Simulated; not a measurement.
# Eu: LDA, GGA and meta-GGA on one cell

Aim: hold the geometry of Eu and change the functional (LDA, PBEsol, r²SCAN), with LAPW and PAW, to see how pressure and electronic structure move. Some runs scale the volume too.

Method: DFT, scalar-relativistic, functionals as named in each step.

## (1) The system as given

The structure is cubic, space group Im-3m (No. 229). Conventional cell: a = 4.551 Å, b = 4.551 Å, c = 4.551 Å, α = 90.00°, β = 90.00°, γ = 90.00°. Eu (site symmetry m-3m) is surrounded by 8 Eu at 3.94 Å.

As a file:

```cif
data_structure
_symmetry_space_group_name_H-M 'P 1'
_symmetry_Int_Tables_number 1
_cell_length_a 3.9413
_cell_length_b 3.9413
_cell_length_c 3.9413
_cell_angle_alpha 109.471
_cell_angle_beta 109.471
_cell_angle_gamma 109.471
_cell_volume 47.13
loop_
_atom_site_label
_atom_site_type_symbol
_atom_site_fract_x
_atom_site_fract_y
_atom_site_fract_z
_atom_site_occupancy
Eu1 Eu 0.00000 0.00000 0.00000 1
```

## (2) LDA, LAPW

File input.yaml:

```yaml
crystal:
  lattice:
    - [-2.2755, 2.2755, 2.2755]
    - [2.2755, -2.2755, 2.2755]
    - [2.2755, 2.2755, -2.2755]
  atoms:
    - { symbol: Eu, position: [0.0, 0.0, 0.0], spin: 7.0 }
magnetization:
  spin_polarized: true
kpoints:
  mp_grid: { grid: [11, 11, 11] }
  band_path:
    path:
      - [0.0, 0.0, 0.0]
      - [0.5, -0.5, 0.5]
      - [0.0, 0.0, 0.5]
      - [0.0, 0.0, 0.0]
      - [0.25, 0.25, 0.25]
      - [0.5, -0.5, 0.5]
      - [0.25, 0.25, 0.25]
      - [0.0, 0.0, 0.5]
    npoints: 5
scf:
  occupations: { method: fermi_dirac, width: 0.03 }
hamiltonian:
  xc: lda
  pseudopotentials: { kind: all_electron, lapw: { basis_error: 0.0005 } }
output:
  forces: true
  stress: true
  eigenvalues: true
```

Started as:

```sh
$ dft run input.yaml --threads 1 --pin off --max-ram 3072MiB --backend cpu --events-out ev --progress --plain --runs-dir out
```

## (3) LDA, PAW

input.yaml, as its differences from that of step 2:

```diff
@@ -26,3 +26,3 @@
   xc: lda
-  pseudopotentials: { kind: all_electron, lapw: { basis_error: 0.0005 } }
+  pseudopotentials: { kind: paw }
 output:
@@ -31 +31,6 @@
   eigenvalues: true
+  efg: { contact_densities: true }
+  write_density: true
+  write_potential: true
+  elf: true
+  volumetric_format: npy
```

## (4) LDA, LAPW, volume × 1.04

File input.yaml:

```yaml
crystal:
  lattice:
    - [-2.3054442234, 2.3054442234, 2.3054442234]
    - [2.3054442234, -2.3054442234, 2.3054442234]
    - [2.3054442234, 2.3054442234, -2.3054442234]
  atoms:
    - { symbol: Eu, position: [0.0, 0.0, 0.0], spin: 7.0 }
magnetization:
  spin_polarized: true
kpoints:
  mp_grid: { grid: [11, 11, 11] }
scf:
  occupations: { method: fermi_dirac, width: 0.03 }
hamiltonian:
  xc: lda
  pseudopotentials: { kind: all_electron, lapw: { basis_error: 0.0005 } }
output:
  forces: true
  stress: true
  eigenvalues: true
```

## (5) LDA, PAW, volume × 1.04

input.yaml, as its differences from that of step 4:

```diff
@@ -15,3 +15,3 @@
   xc: lda
-  pseudopotentials: { kind: all_electron, lapw: { basis_error: 0.0005 } }
+  pseudopotentials: { kind: paw }
 output:
@@ -20 +20,2 @@
   eigenvalues: true
+  efg: { contact_densities: true }
```

## (6) PBEsol, LAPW

File input.yaml:

```yaml
crystal:
  lattice:
    - [-2.2755, 2.2755, 2.2755]
    - [2.2755, -2.2755, 2.2755]
    - [2.2755, 2.2755, -2.2755]
  atoms:
    - { symbol: Eu, position: [0.0, 0.0, 0.0], spin: 7.0 }
magnetization:
  spin_polarized: true
kpoints:
  mp_grid: { grid: [11, 11, 11] }
  band_path:
    path:
      - [0.0, 0.0, 0.0]
      - [0.5, -0.5, 0.5]
      - [0.0, 0.0, 0.5]
      - [0.0, 0.0, 0.0]
      - [0.25, 0.25, 0.25]
      - [0.5, -0.5, 0.5]
      - [0.25, 0.25, 0.25]
      - [0.0, 0.0, 0.5]
    npoints: 5
scf:
  occupations: { method: fermi_dirac, width: 0.03 }
hamiltonian:
  xc: pbesol
  pseudopotentials: { kind: all_electron, lapw: { basis_error: 0.0005 } }
output:
  forces: true
  stress: true
  eigenvalues: true
```

## (7) PBEsol, PAW

input.yaml, as its differences from that of step 6:

```diff
@@ -26,3 +26,3 @@
   xc: pbesol
-  pseudopotentials: { kind: all_electron, lapw: { basis_error: 0.0005 } }
+  pseudopotentials: { kind: paw }
 output:
@@ -31 +31,2 @@
   eigenvalues: true
+  efg: { contact_densities: true }
```

## (8) PBEsol, LAPW, volume × 0.96

File input.yaml:

```yaml
crystal:
  lattice:
    - [-2.2447462301, 2.2447462301, 2.2447462301]
    - [2.2447462301, -2.2447462301, 2.2447462301]
    - [2.2447462301, 2.2447462301, -2.2447462301]
  atoms:
    - { symbol: Eu, position: [0.0, 0.0, 0.0], spin: 7.0 }
magnetization:
  spin_polarized: true
kpoints:
  mp_grid: { grid: [11, 11, 11] }
scf:
  occupations: { method: fermi_dirac, width: 0.03 }
hamiltonian:
  xc: pbesol
  pseudopotentials: { kind: all_electron, lapw: { basis_error: 0.0005 } }
output:
  forces: true
  stress: true
  eigenvalues: true
```

## (9) PBEsol, PAW, volume × 0.96

input.yaml, as its differences from that of step 8:

```diff
@@ -15,3 +15,3 @@
   xc: pbesol
-  pseudopotentials: { kind: all_electron, lapw: { basis_error: 0.0005 } }
+  pseudopotentials: { kind: paw }
 output:
@@ -20 +20,2 @@
   eigenvalues: true
+  efg: { contact_densities: true }
```

## (10) r²SCAN, LAPW

File input.yaml:

```yaml
crystal:
  lattice:
    - [-2.2755, 2.2755, 2.2755]
    - [2.2755, -2.2755, 2.2755]
    - [2.2755, 2.2755, -2.2755]
  atoms:
    - { symbol: Eu, position: [0.0, 0.0, 0.0], spin: 7.0 }
magnetization:
  spin_polarized: true
kpoints:
  mp_grid: { grid: [11, 11, 11] }
  band_path:
    path:
      - [0.0, 0.0, 0.0]
      - [0.5, -0.5, 0.5]
      - [0.0, 0.0, 0.5]
      - [0.0, 0.0, 0.0]
      - [0.25, 0.25, 0.25]
      - [0.5, -0.5, 0.5]
      - [0.25, 0.25, 0.25]
      - [0.0, 0.0, 0.5]
    npoints: 5
scf:
  occupations: { method: fermi_dirac, width: 0.03 }
hamiltonian:
  xc: r2scan
  pseudopotentials: { kind: all_electron, lapw: { basis_error: 0.0005 } }
output:
  forces: true
  stress: true
  eigenvalues: true
```

## (11) r²SCAN, PAW

input.yaml, as its differences from that of step 10:

```diff
@@ -26,3 +26,3 @@
   xc: r2scan
-  pseudopotentials: { kind: all_electron, lapw: { basis_error: 0.0005 } }
+  pseudopotentials: { kind: paw }
 output:
@@ -31 +31,2 @@
   eigenvalues: true
+  efg: { contact_densities: true }
```

(Steps that only read results are left out.)

Before running it: what results should come out? Wanted: pressure, LDA; pressure, PBEsol; pressure, r²SCAN; pressure, LDA, LAPW, volume × 1.04; pressure, PBEsol, LAPW, volume × 0.96.

**Answer**, as computed:

```
                             quantity      value
                 pressure, LDA (LAPW)  -3.36 GPa
              pressure, PBEsol (LAPW)  -2.29 GPa
              pressure, r²SCAN (LAPW)  -0.81 GPa
   pressure, LDA, LAPW, volume × 1.04  -3.54 GPa
pressure, PBEsol, LAPW, volume × 0.96  -1.99 GPa
```

What this shows: At the same cell the pressure rises in the order LDA (-3.4 GPa) < PBEsol (-2.3 GPa) < r²SCAN (-0.8 GPa) (LAPW): the lower it is, the smaller the cell that the functional wants. Over the pairs set side by side here (LDA, LDA, PBEsol, PBEsol, r²SCAN), PAW stays within 0.06 GPa of LAPW. No U acts on the open f shell, so these are results of the method and may differ from the real material's. Other magnetic orders may lie lower; this is the state that the run reached. Spin-orbit coupling is left out, though the cell holds Eu; in elements this heavy it can shift bands and gaps by tenths of an eV.

Cost: 10 timed runs behind this took 6.6 to 33 s of wall time each (median 13 s), on one thread (processor not recorded). The program was a development build.
